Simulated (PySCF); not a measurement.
# C₅H₁₁AsO: a tour of settings, part 2 of 2

PySCF 2.14.0. Atoms count from 0. The steps go on from the part before.

## 4. NMR shieldings: OLYP/pcSseg-1

The job: settings as JSON, then the geometry in Å.

```
{"job": {"kind": "nmr", "xc": "OLYP", "basis": "pcSseg-1", "pop": true}, "charge": 0, "multiplicity": 1}
O     -2.656950     0.580437     0.229827
C     -1.565128    -0.300887     0.336263
C     -0.411941     0.066395    -0.603706
C      0.707452    -0.972543    -0.547173
C      1.412286    -0.853672     0.798072
As     1.595440     1.092209     1.156195
C      0.174340     1.421272    -0.206299
H     -2.974502     0.572870    -0.680214
H     -1.240366    -0.221785     1.378026
H     -1.886898    -1.336013     0.144273
H     -0.816977     0.111463    -1.624152
H      1.419053    -0.751842    -1.348456
H      0.317267    -1.980743    -0.711393
H      2.382446    -1.354253     0.790077
H      0.814323    -1.314069     1.588415
H      2.729638     1.255445     0.163946
H      0.606287     1.930454    -1.070660
H     -0.614527     2.061580     0.195303
```

Level: GIAO OLYP/pcSseg-1 NMR shielding, non-relativistic, gas phase.

Output:

```text
coarse grid: 65608 points
cycle   1  E = -2508.3300827030  dE = -2.245e-01  |g| = 1.057e+00  |ddm| = 3.865e+00
cycle   2  E = -2507.9590407693  dE =  3.710e-01  |g| = 1.605e+00  |ddm| = 2.536e+00
cycle   3  E = -2508.4799808487  dE = -5.209e-01  |g| = 2.523e-01  |ddm| = 2.028e+00
cycle   4  E = -2508.4936437633  dE = -1.366e-02  |g| = 5.684e-02  |ddm| = 2.877e-01
cycle   5  E = -2508.4941376686  dE = -4.939e-04  |g| = 2.273e-02  |ddm| = 6.635e-02
cycle   6  E = -2508.4942651089  dE = -1.274e-04  |g| = 4.593e-03  |ddm| = 2.560e-02
cycle   7  E = -2508.4942687025  dE = -3.594e-06  |g| = 2.166e-03  |ddm| = 6.740e-03
final grid: 139416 points
cycle   8  E = -2508.4942732096  dE =  3.228e-06  |g| = 4.143e-03  |ddm| = 8.139e-03
cycle   9  E = -2508.4942591256  dE =  1.408e-05  |g| = 8.200e-03  |ddm| = 1.366e-02
cycle  10  E = -2508.4942779945  dE = -1.887e-05  |g| = 3.370e-04  |ddm| = 9.138e-03
cycle  11  E = -2508.4942780251  dE = -3.068e-08  |g| = 4.129e-05  |ddm| = 3.830e-04
cycle  12  E = -2508.4942780255  dE = -3.483e-10  |g| = 1.112e-05  |ddm| = 5.093e-05
converged SCF energy = -2508.4942780255

GIAO shielding tensors (ppm)
atom      isotropic    diamagn.    paramagn.     s11        s22        s33       span
  0 O      281.465     385.599    -104.135    239.387    272.215    332.793     93.406
  1 C      111.138     244.840    -133.702     79.073    110.473    143.869     64.797
  2 C      129.443     247.356    -117.913    110.595    122.540    155.193     44.598
  3 C      142.520     247.021    -104.501    116.707    151.455    159.398     42.690
  4 C      155.829     247.657     -91.827    128.949    162.760    175.779     46.830
  5 As    1430.328    2874.755   -1444.428   1179.862   1520.923   1590.198    410.336
  6 C      158.287     247.075     -88.788    125.180    163.872    185.810     60.630
  7 H       32.196      31.785       0.411     24.039     29.598     42.952     18.912
  8 H       28.565      30.566      -2.001     22.874     30.067     32.753      9.879
  9 H       27.883      30.559      -2.676     21.803     29.917     31.929     10.126
 10 H       29.594      33.136      -3.542     26.124     26.963     35.695      9.571
 11 H       30.011      31.630      -1.618     25.295     27.503     37.236     11.941
 12 H       29.499      30.999      -1.500     24.576     27.316     36.606     12.029
 13 H       29.711      29.287       0.424     24.356     27.096     37.681     13.325
 14 H       30.394      30.496      -0.103     25.613     27.954     37.614     12.000
 15 H       28.357      29.873      -1.515     22.049     23.752     39.271     17.222
 16 H       29.732      30.801      -1.069     23.416     27.603     38.177     14.761
 17 H       29.194      30.112      -0.919     23.369     28.773     35.440     12.070
```

It took 60 s on 1 thread of Intel Xeon at 2.70GHz, shared host; peak memory 0.9 GiB.

In short: δ C1 72.2, C2 53.9, C3 40.8, C4 27.5, H9 3.86, H15 3.38 ppm.

## 5. Nuclear shieldings: PBE0/pcSseg-1

Settings changed since step 4:

```diff
@@ -1,2 +1,2 @@
-{"job": {"kind": "nmr", "xc": "OLYP", "basis": "pcSseg-1", "pop": true}, "charge": 0, "multiplicity": 1}
+{"job": {"kind": "nmr", "xc": "PBE0", "basis": "pcSseg-1", "pop": true, "scf": {"aux": "def2-qzvpp-jkfit"}}, "charge": 0, "multiplicity": 1}
 O     -2.656950     0.580437     0.229827
```

With the program's defaults for keys left out, this is: GIAO PBE0/pcSseg-1 NMR shielding, non-relativistic, gas phase.

Output:

```text
final grid: 139416 points
cycle   1  E = -2507.2841339603  dE = -5.775e-02  |g| = 9.346e-01  |ddm| = 3.819e+00
cycle   2  E = -2507.2135233128  dE =  7.061e-02  |g| = 1.024e+00  |ddm| = 1.336e+00
cycle   3  E = -2507.3797436302  dE = -1.662e-01  |g| = 1.642e-01  |ddm| = 9.438e-01
cycle   4  E = -2507.3846468329  dE = -4.903e-03  |g| = 3.601e-02  |ddm| = 1.347e-01
cycle   5  E = -2507.3847779759  dE = -1.311e-04  |g| = 8.728e-03  |ddm| = 2.835e-02
cycle   6  E = -2507.3847931075  dE = -1.513e-05  |g| = 2.624e-03  |ddm| = 1.167e-02
cycle   7  E = -2507.3847948347  dE = -1.727e-06  |g| = 7.369e-04  |ddm| = 3.199e-03
cycle   8  E = -2507.3847949605  dE = -1.258e-07  |g| = 1.749e-04  |ddm| = 8.506e-04
cycle   9  E = -2507.3847949679  dE = -7.399e-09  |g| = 2.721e-05  |ddm| = 2.193e-04
cycle  10  E = -2507.3847949680  dE = -1.419e-10  |g| = 1.457e-05  |ddm| = 4.154e-05
converged SCF energy = -2507.3847949680

GIAO shielding tensors (ppm)
atom      isotropic    diamagn.    paramagn.     s11        s22        s33       span
  0 O      295.338     386.760     -91.422    252.152    286.880    346.983     94.831
  1 C      116.126     244.887    -128.761     84.410    115.963    148.005     63.595
  2 C      135.092     247.627    -112.535    114.739    129.561    160.975     46.236
  3 C      147.282     247.233     -99.951    121.466    154.634    165.745     44.278
  4 C      161.815     248.342     -86.526    134.480    169.334    181.631     47.151
  5 As    1511.674    2873.063   -1361.389   1254.775   1605.321   1674.925    420.150
  6 C      163.674     247.565     -83.891    130.053    168.863    192.107     62.054
  7 H       31.918      31.589       0.330     23.373     28.973     43.409     20.036
  8 H       28.618      30.053      -1.435     22.804     30.244     32.805     10.001
  9 H       28.040      30.444      -2.404     21.804     29.826     32.489     10.685
 10 H       29.648      33.018      -3.370     26.017     26.785     36.142     10.126
 11 H       30.088      31.557      -1.469     25.199     27.377     37.688     12.489
 12 H       29.638      30.914      -1.276     24.392     27.268     37.255     12.863
 13 H       29.746      29.381       0.365     23.999     26.872     38.367     14.368
 14 H       30.422      30.211       0.211     25.435     27.719     38.111     12.676
 15 H       28.276      29.662      -1.386     21.825     23.416     39.589     17.764
 16 H       29.775      30.694      -0.918     23.201     27.440     38.685     15.483
 17 H       29.217      29.923      -0.706     23.076     28.584     35.990     12.914
```

Wall time 51 s (1 thread of Intel Xeon at 2.70GHz, shared host); peak memory 0.99 GiB.

This run: δ C1 70.8, C2 51.8, C3 39.6, C4 25.1, H9 3.68, H15 3.44 ppm.

## 6. Shielding tensors: X3LYP/6-31G*

Settings changed since step 5:

```diff
@@ -1,2 +1,2 @@
-{"job": {"kind": "nmr", "xc": "PBE0", "basis": "pcSseg-1", "pop": true, "scf": {"aux": "def2-qzvpp-jkfit"}}, "charge": 0, "multiplicity": 1}
+{"job": {"kind": "nmr", "xc": "X3LYP", "basis": "6-31G*", "pop": true, "scf": {"damp": 0.2}}, "charge": 0, "multiplicity": 1}
 O     -2.656950     0.580437     0.229827
```

Method: GIAO X3LYP/6-31G* NMR shielding, non-relativistic, gas phase.

Output:

```text
damping 0.20 in the first 6 cycles
final grid: 139416 points
cycle   1  E = -2507.6255549255  dE =  4.558e-02  |g| = 7.438e-01  |ddm| = 3.812e+00
cycle   2  E = -2507.6453517972  dE = -1.980e-02  |g| = 6.837e-01  |ddm| = 1.258e+00
cycle   3  E = -2507.6524666303  dE = -7.115e-03  |g| = 6.607e-01  |ddm| = 1.133e+00
cycle   4  E = -2507.6539908298  dE = -1.524e-03  |g| = 6.491e-01  |ddm| = 1.101e+00
cycle   5  E = -2507.6583843947  dE = -4.394e-03  |g| = 6.388e-01  |ddm| = 1.077e+00
cycle   6  E = -2507.5518493850  dE =  1.065e-01  |g| = 9.556e-01  |ddm| = 1.375e+00
cycle   7  E = -2507.3530332535  dE =  1.988e-01  |g| = 1.387e+00  |ddm| = 1.897e+00
cycle   8  E = -2507.7401332541  dE = -3.871e-01  |g| = 3.209e-02  |ddm| = 1.035e+00
cycle   9  E = -2507.7401740188  dE = -4.076e-05  |g| = 2.878e-02  |ddm| = 5.567e-02
cycle  10  E = -2507.7403722828  dE = -1.983e-04  |g| = 2.859e-03  |ddm| = 2.657e-02
cycle  11  E = -2507.7403741493  dE = -1.866e-06  |g| = 1.486e-03  |ddm| = 4.937e-03
cycle  12  E = -2507.7403747039  dE = -5.546e-07  |g| = 1.864e-04  |ddm| = 1.812e-03
cycle  13  E = -2507.7403747131  dE = -9.207e-09  |g| = 5.037e-05  |ddm| = 2.792e-04
cycle  14  E = -2507.7403747136  dE = -5.448e-10  |g| = 2.230e-05  |ddm| = 6.732e-05
converged SCF energy = -2507.7403747136

GIAO shielding tensors (ppm)
atom      isotropic    diamagn.    paramagn.     s11        s22        s33       span
  0 O      292.016     387.700     -95.684    250.764    276.802    348.480     97.716
  1 C      125.749     244.717    -118.969     95.117    126.924    155.205     60.087
  2 C      142.885     240.917     -98.033    124.423    138.135    166.096     41.673
  3 C      154.514     245.547     -91.033    131.627    160.365    171.549     39.922
  4 C      166.131     244.976     -78.846    140.835    173.230    184.326     43.491
  5 As    1654.154    2875.062   -1220.908   1430.893   1736.312   1795.257    364.364
  6 C      167.502     245.354     -77.851    137.298    173.099    192.110     54.813
  7 H       33.003      29.436       3.567     25.075     30.362     43.574     18.499
  8 H       29.134      30.799      -1.665     23.646     30.471     33.283      9.637
  9 H       28.700      30.371      -1.671     22.770     30.591     32.738      9.968
 10 H       30.287      31.169      -0.882     26.938     27.752     36.172      9.235
 11 H       30.647      31.244      -0.597     26.127     28.216     37.598     11.471
 12 H       30.276      30.655      -0.380     25.470     28.194     37.162     11.692
 13 H       30.521      29.036       1.485     25.165     27.928     38.469     13.304
 14 H       31.039      30.310       0.729     26.324     28.646     38.148     11.825
 15 H       28.970      29.946      -0.976     22.538     24.157     40.215     17.677
 16 H       30.460      30.234       0.227     24.173     28.494     38.714     14.541
 17 H       29.974      29.655       0.319     24.141     29.734     36.048     11.907
```

Run time: 39 s. Hardware: 1 thread of Intel Xeon at 2.70GHz, shared host; peak memory 0.9 GiB.

Key values: δ C1 66.4, C2 49.3, C3 37.6, C4 26.0, H9 3.80, H15 3.52 ppm.

## 7. Run by run: NMR shifts

Shifts (ppm) of some atoms, chosen among heavy atoms and hydrogens apart, with basis size and wall time:

| run | C1 | C2 | C3 | C4 | H8 | H7 | O0 | functions | time |
| --- | --- | --- | --- | --- | --- | --- | --- | --- | --- |
| CAM-B3LYP/pcSseg-1 | 72.0 | 52.4 | 39.6 | 24.5 | 3.12 | -0.14 | 42.4 | 198 | 70 s |
| OLYP/pcSseg-1 | 72.2 | 53.9 | 40.8 | 27.5 | 3.18 | -0.45 | 54.5 | 198 | 60 s |
| PBE0/pcSseg-1 | 70.8 | 51.8 | 39.6 | 25.1 | 3.10 | -0.20 | 40.7 | 198 | 51 s |
| X3LYP/6-31G* | 66.4 | 49.3 | 37.6 | 26.0 | 3.36 | -0.51 | 31.5 | 138 | 39 s |

## 8. What came out

This closing draws on all 2 parts.

```
                                    quantity                                                                  value
largest coupling of the table (PBE0/cc-pVDZ)                                                1J(C,H) C1–H8, 144.1 Hz
 13C shifts against TMS (CAM-B3LYP/pcSseg-1)                                       72.0, 52.4, 39.6, 24.5, 22.8 ppm
  1H shifts against TMS (CAM-B3LYP/pcSseg-1)  3.68, 3.37, 3.12, 2.44, 1.99, 1.99, 1.87, 1.86, 1.60, 1.22, -0.14 ppm
 17O shifts against H2O (CAM-B3LYP/pcSseg-1)                                                               42.4 ppm
       shieldings of As (CAM-B3LYP/pcSseg-1)                                                         As5 1471.9 ppm
       surface potential, least and greatest                                                     -1.58 V and 1.99 V
                    range of the shift of O0                                                       31.5 to 54.5 ppm
```

In words: Single values in the summary come from the first run of each kind that ended normally (PBE0/cc-pVDZ; CAM-B3LYP/pcSseg-1), which need not be the best level. In the run at PBE0/cc-pVDZ, the largest coupling of the table is C1–H8, 144.1 Hz, of which the Fermi-contact term gives 143.0 Hz. Couplings across rotatable bonds belong to this one conformer; where others are populated, the observed values are averages. The most deshielded carbon is C1 (sp3 CH2 bonded to O), at 72.0 ppm: deshielded by the electronegative neighbour. At CAM-B3LYP/pcSseg-1: The widest tensor belongs to As5: span 423 ppm, with a paramagnetic part of -1401 ppm. Among the atoms with a shift in every run: Across the 4 runs the shift of O0 moves most, between 31.5 (X3LYP/6-31G*) and 54.5 ppm (OLYP/pcSseg-1). Part of that comes from the computed reference. Spin-orbit coupling is left out, which matters for shieldings and couplings at and beside the heavy atoms. Couplings from bases without tight functions are rough.
